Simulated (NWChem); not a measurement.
# CH2F4Ge (SMILES [F][GeH2][C](F)(F)F) at 3 levels

We compute a comparison of 3 runs (HF/STO-3G, HF/3-21G, B3LYP/6-31G*) of CH2F4Ge. 

The calculation is run with NWChem 7.3.0.

## 1. Starting point

The species is CH2F4Ge (8 atoms), meant as a singlet with charge 0. As SMILES, `[F][GeH2][C](F)(F)F`. Geometry: relaxed at PBE0-D4/def2-TZVP.

Bond lengths: F1–Ge2 1.733 Å, Ge2–C3 2.007 Å, C3–F4 1.338 Å, C3–F5 1.346 Å, C3–F6 1.338 Å, Ge2–H7 1.529 Å, Ge2–H8 1.529 Å. Some angles: F1–Ge2–C3 105.0°, Ge2–C3–F4 112.3°, Ge2–C3–F5 109.9°, Ge2–C3–F6 112.3°, F4–C3–F5 107.3°, F4–C3–F6 107.5°, F5–C3–F6 107.3°, F1–Ge2–H7 107.7°, F1–Ge2–H8 107.7°, C3–Ge2–H7 110.0°.

## 2. Energy and forces at HF/STO-3G (run 1)

Contents of ch2f4ge.nw:

```
start ch2f4ge
memory 2200 mb

geometry units angstrom noautosym nocenter noautoz
  F     -1.251200    -1.752000     0.323500
  Ge     0.279200    -0.962000     0.134000
  C     -0.166300     0.973400    -0.155700
  F     -0.912000     1.164400    -1.249800
  F      0.965700     1.684700    -0.313500
  F     -0.827700     1.502600     0.879700
  H      0.948900    -1.537600    -1.114500
  H      1.055300    -1.130500     1.440800
end

basis "ao basis" spherical bse
  * library STO-3G
end

scf
  singlet
  rhf
  thresh 1e-08
  maxiter 80
end

task scf gradient
```

Run with:

```bash
$ nwchem ch2f4ge.nw > ch2f4ge.out
```

Output:

```text
[...]
  functions       =    45
[...]
  wavefunction    = RHF
[...]
         Total SCF energy =  -2482.494313171918
      One-electron energy =  -4499.595766064911
      Two-electron energy =   1509.309866968143
 Nuclear repulsion energy =    507.791585924850
        Time for solution =      3.1s
[...]
                         RHF ENERGY GRADIENTS
    atom               coordinates                        gradient
                 x          y          z           x          y          z
   1 F      -2.364425  -3.310800   0.611326   -0.019005  -0.008074   0.002074
   2 Ge      0.527611  -1.817916   0.253223   -0.004715   0.033761  -0.005167
   3 C      -0.314261   1.839459  -0.294230   -0.023161   0.054029  -0.007635
   4 F      -1.723430   2.200397  -2.361780    0.030417  -0.008947   0.043764
   5 F       1.824908   3.183621  -0.592429   -0.038310  -0.028905   0.006106
   6 F      -1.564126   2.839502   1.662392    0.027062  -0.022420  -0.041073
   7 H       1.793161  -2.905643  -2.106100    0.012513  -0.014864  -0.031282
   8 H       1.994228  -2.136335   2.722717    0.015199  -0.004581   0.033215
[...]
```

It took 4.8 s on 1 thread of Intel Xeon 6975P-C (Granite Rapids), shared host; peak memory 0.1 GiB.

## 3. Energy and forces at HF/3-21G (run 2)

Contents of run.py:

```python
from ase import Atoms
from ase.calculators.nwchem import NWChem

molecule = Atoms('FGeCFFFHH', positions=[
    [-1.251200, -1.752000, 0.323500],
    [0.279200, -0.962000, 0.134000],
    [-0.166300, 0.973400, -0.155700],
    [-0.912000, 1.164400, -1.249800],
    [0.965700, 1.684700, -0.313500],
    [-0.827700, 1.502600, 0.879700],
    [0.948900, -1.537600, -1.114500],
    [1.055300, -1.130500, 1.440800],
])

calc = NWChem(
    label='ch2f4ge',
    theory='scf',
    memory='2200 mb',
    basis='3-21G',
    basispar='spherical bse',
    scf={'nopen': '0', 'rhf': None, 'thresh': '1e-08', 'maxiter': '80'},
)
molecule.calc = calc

forces = molecule.get_forces()
print(f"energy = {molecule.get_potential_energy():.6f} eV")
print("forces (eV/A):")
for s, f in zip(molecule.symbols, forces):
    print(f"{s:2s} {f[0]:10.5f} {f[1]:10.5f} {f[2]:10.5f}")
print("dipole (e A):", molecule.get_dipole_moment().round(4))
```

Run with:

```bash
$ export ASE_NWCHEM_COMMAND="nwchem PREFIX.nwi > PREFIX.nwo"
$ python run.py
```

Output:

```text
energy = -68023.450641 eV
forces (eV/A):
F     1.16466    0.66571   -0.15442
Ge   -1.38937   -0.45087    0.12892
C     0.45575   -1.25840    0.18137
F    -0.46583    0.03358   -0.75009
F     0.66190    0.27177   -0.06957
F    -0.40680    0.26991    0.73688
H    -0.00391    0.25778    0.11045
H    -0.01640    0.21057   -0.18347
dipole (e A): [ 0.5518 -0.2975  0.0244]
```

The calculator wrote ch2f4ge.nwi:

```
title "ch2f4ge"

permanent_dir ch2f4ge

scratch_dir ch2f4ge

start ch2f4ge

geometry units angstrom nocenter noautosym noautoz
  F  -1.2512000000000001e+00 -1.7520000000000000e+00 3.2350000000000001e-01
  Ge 2.7920000000000000e-01 -9.6199999999999997e-01 1.3400000000000001e-01
  C  -1.6630000000000000e-01 9.7340000000000004e-01 -1.5570000000000001e-01
  F  -9.1200000000000003e-01 1.1644000000000001e+00 -1.2498000000000000e+00
  F  9.6570000000000000e-01 1.6847000000000001e+00 -3.1350000000000000e-01
  F  -8.2769999999999999e-01 1.5025999999999999e+00 8.7970000000000004e-01
  H  9.4889999999999997e-01 -1.5376000000000001e+00 -1.1145000000000000e+00
  H  1.0552999999999999e+00 -1.1305000000000001e+00 1.4408000000000001e+00
end

memory 2200 mb

basis spherical bse noprint
   * library 3-21G
end

scf
  nopen 0
  rhf
  thresh 1e-08
  maxiter 80
end

task scf gradient
```

ch2f4ge.nwo:

```text
Northwest Computational Chemistry Package (NWChem) 7.3.0
             --------------------------------------------------------

           Job information
           ---------------

    nwchem branch   = 7.3.0
    use scalapack   = T
    input           = ch2f4ge.nwi
    prefix          = ch2f4ge.
    data base       = ch2f4ge/ch2f4ge.db
    status          = startup
    nproc           =        1

           Memory information
           ------------------

    heap     =     72089594 doubles =      550.0 Mbytes
    stack    =     72089599 doubles =      550.0 Mbytes
    global   =    144179200 doubles =     1100.0 Mbytes (distinct from heap & stack)
    total    =    288358393 doubles =     2200.0 Mbytes
    verify   = yes
    hardfail = no

[... 127 lines left out ...]
 Total energy =   -2500.413772
[... 1 line left out ...]
 2-e energy   =    1496.548099
[... 8 lines left out ...]
 Convergence threshold     :          1.000E-08
[... 13 lines left out ...]
       Final RHF  results
[... 3 lines left out ...]
      One-electron energy =  -4501.344703279481
[... 1 line left out ...]
 Nuclear repulsion energy =    507.791585924850
[... 56 lines left out ...]
                       ROHF Final Molecular Orbital Analysis
[... 241 lines left out ...]
                         RHF ENERGY GRADIENTS

    atom               coordinates                        gradient
                 x          y          z           x          y          z
   1 F      -2.364425  -3.310800   0.611326   -0.022649  -0.012946   0.003003
   2 Ge      0.527611  -1.817916   0.253223    0.027019   0.008768  -0.002507
   3 C      -0.314261   1.839459  -0.294230   -0.008863   0.024472  -0.003527
[... 4 lines of this table left out ...]
   8 H       1.994228  -2.136335   2.722717    0.000319  -0.004095   0.003568

                 ----------------------------------------
                 |  Time  |  1-e(secs)   |  2-e(secs)   |
                 ----------------------------------------
                 |  CPU   |       0.00   |       0.86   |
                 ----------------------------------------
                 |  WALL  |       0.00   |       0.86   |
                 ----------------------------------------

 Task  times  cpu:        4.6s     wall:        4.6s
 Total times  cpu:        4.6s     wall:        4.6s
```

Run time: 5.7 s. Hardware: 1 thread of Intel Xeon 6975P-C (Granite Rapids), shared host; peak memory 0.096 GiB.

## 4. Energy and forces at B3LYP/6-31G(d) (Cartesian functions) (run 3)

Contents of input.nw:

```
start input
title "CH2F4Ge"
memory 2200 mb

geometry units atomic noautosym nocenter noautoz
 F  -2.36442533 -3.31080017  0.61132640
 Ge  0.52761153 -1.81791653  0.25322330
 C  -0.31426145  1.83945941 -0.29423036
 F  -1.72343023  2.20039710 -2.36177971
 F   1.82490852  3.18362160 -0.59242914
 F  -1.56412631  2.83950247  1.66239207
 H   1.79316112 -2.90564289 -2.10609977
 H   1.99422798 -2.13633538  2.72271740
end

basis
 * library 6-31G*
end

dft
 xc b3lyp
 mult 1
 grid fine
 convergence energy 1e-08
 iterations 100
 mulliken
end

task dft gradient
```

Run with:

```bash
$ nwchem input.nw > input.out
```

Output:

```text
[...]
          Wavefunction type:  closed shell.
          No. of atoms     :     8
          No. of electrons :    76
[...]
          Charge           :     0
          Spin multiplicity:     1
[...]
          AO basis - number of functions:   114
[...]
              XC Information
              --------------
                         B3LYP Method XC Potential
                     Hartree-Fock (Exact) Exchange  0.200
                        Slater Exchange Functional  0.800 local
                    Becke 1988 Exchange Functional  0.720 non-local
              Lee-Yang-Parr Correlation Functional  0.810
                  VWN I RPA Correlation Functional  0.190 local
[...]
 d= 0,ls=0.0,diis     1  -2515.2395841588 -3.02D+03  1.96D-02  2.72D+00     2.8
[...]
 d= 0,ls=0.0,diis    11  -2515.4564210614 -8.16D-10  1.00D-07  3.13D-10    23.4
         Total DFT energy =    -2515.456421061410
      One electron energy =    -4515.551055708395
           Coulomb energy =     1619.460490000099
    Exchange-Corr. energy =     -127.157404912958
 Nuclear repulsion energy =      507.791549559844
[...]
      Total Density - Mulliken Population Analysis
     ---------------------------------------------
    Atom       Charge   Shell Charges
 -----------   ------   -------------------------------------------------------
    1 F    9     9.39   1.99  0.95  3.30  0.97  2.13  0.06
    2 Ge  32    31.67   2.00  1.99  6.00  1.93  5.99  1.33  1.99  0.09  0.17  6.93  2.96  0.29
    3 C    6     5.27   1.99  0.73  1.80  0.28  0.36  0.11
    4 F    9     9.25   1.99  0.95  3.32  0.96  1.97  0.06
    5 F    9     9.26   1.99  0.95  3.31  0.96  1.98  0.06
    6 F    9     9.25   1.99  0.95  3.32  0.96  1.97  0.06
    7 H    1     0.96   0.49  0.47
    8 H    1     0.96   0.49  0.47
[...]
  wavefunction    = closed shell
                         DFT ENERGY GRADIENTS
    atom               coordinates                        gradient
                 x          y          z           x          y          z
   1 F      -2.364425  -3.310800   0.611326    0.005369   0.003353  -0.000757
   2 Ge      0.527612  -1.817917   0.253223    0.000880  -0.004760   0.000732
   3 C      -0.314261   1.839459  -0.294230   -0.003174   0.007430  -0.001048
   4 F      -1.723430   2.200397  -2.361780    0.006103  -0.000062   0.009297
   5 F       1.824909   3.183622  -0.592429   -0.009353  -0.004191   0.001038
   6 F      -1.564126   2.839502   1.662392    0.005362  -0.003009  -0.009266
   7 H       1.793161  -2.905643  -2.106100   -0.002477   0.001064   0.002811
   8 H       1.994228  -2.136335   2.722717   -0.002711   0.000176  -0.002807
[...]
```

Run time: 32 s. Hardware: 1 thread of Intel Xeon 6975P-C (Granite Rapids), shared host; peak memory 0.13 GiB.

## 5. All runs side by side

```tsv
run	level	Cartesian functions	iteration cap	energy (Eh)	dipole moment (D)	HOMO energy (eV)	LUMO energy (eV)	wall time
1	HF/STO-3G	no	80	-2482.494313	1.97	-9.01	10.61	4.8 s
2	HF/3-21G	no	80	-2499.815723	3.01	-13.21	3.26	5.7 s
3	B3LYP/6-31G* (Cartesian functions)	yes	100	-2515.456421	2.16	-8.89	-0.51	32 s
```

## 6. Results

| quantity | value |
| --- | --- |
| run 3: total energy | -2515.45642 Eh |
| run 3: dipole moment | 2.16 D |
| run 3: HOMO energy | -8.89 eV |
| run 3: LUMO energy | -0.51 eV |
| run 3: HOMO–LUMO gap | 8.38 eV |
| run 3: largest force on an atom | 0.572 eV/Å |

**Reading.** The dipole moment (its size) runs from 1.97 D (HF/STO-3G) to 3.01 D (HF/3-21G). The HOMO–LUMO gap runs from 8.38 eV (B3LYP/6-31G*) to 19.62 eV (HF/STO-3G). The two ends differ in method and basis. In run 1 the basis is minimal, so the values are rough. All runs together took 42 s, the longest 32 s.
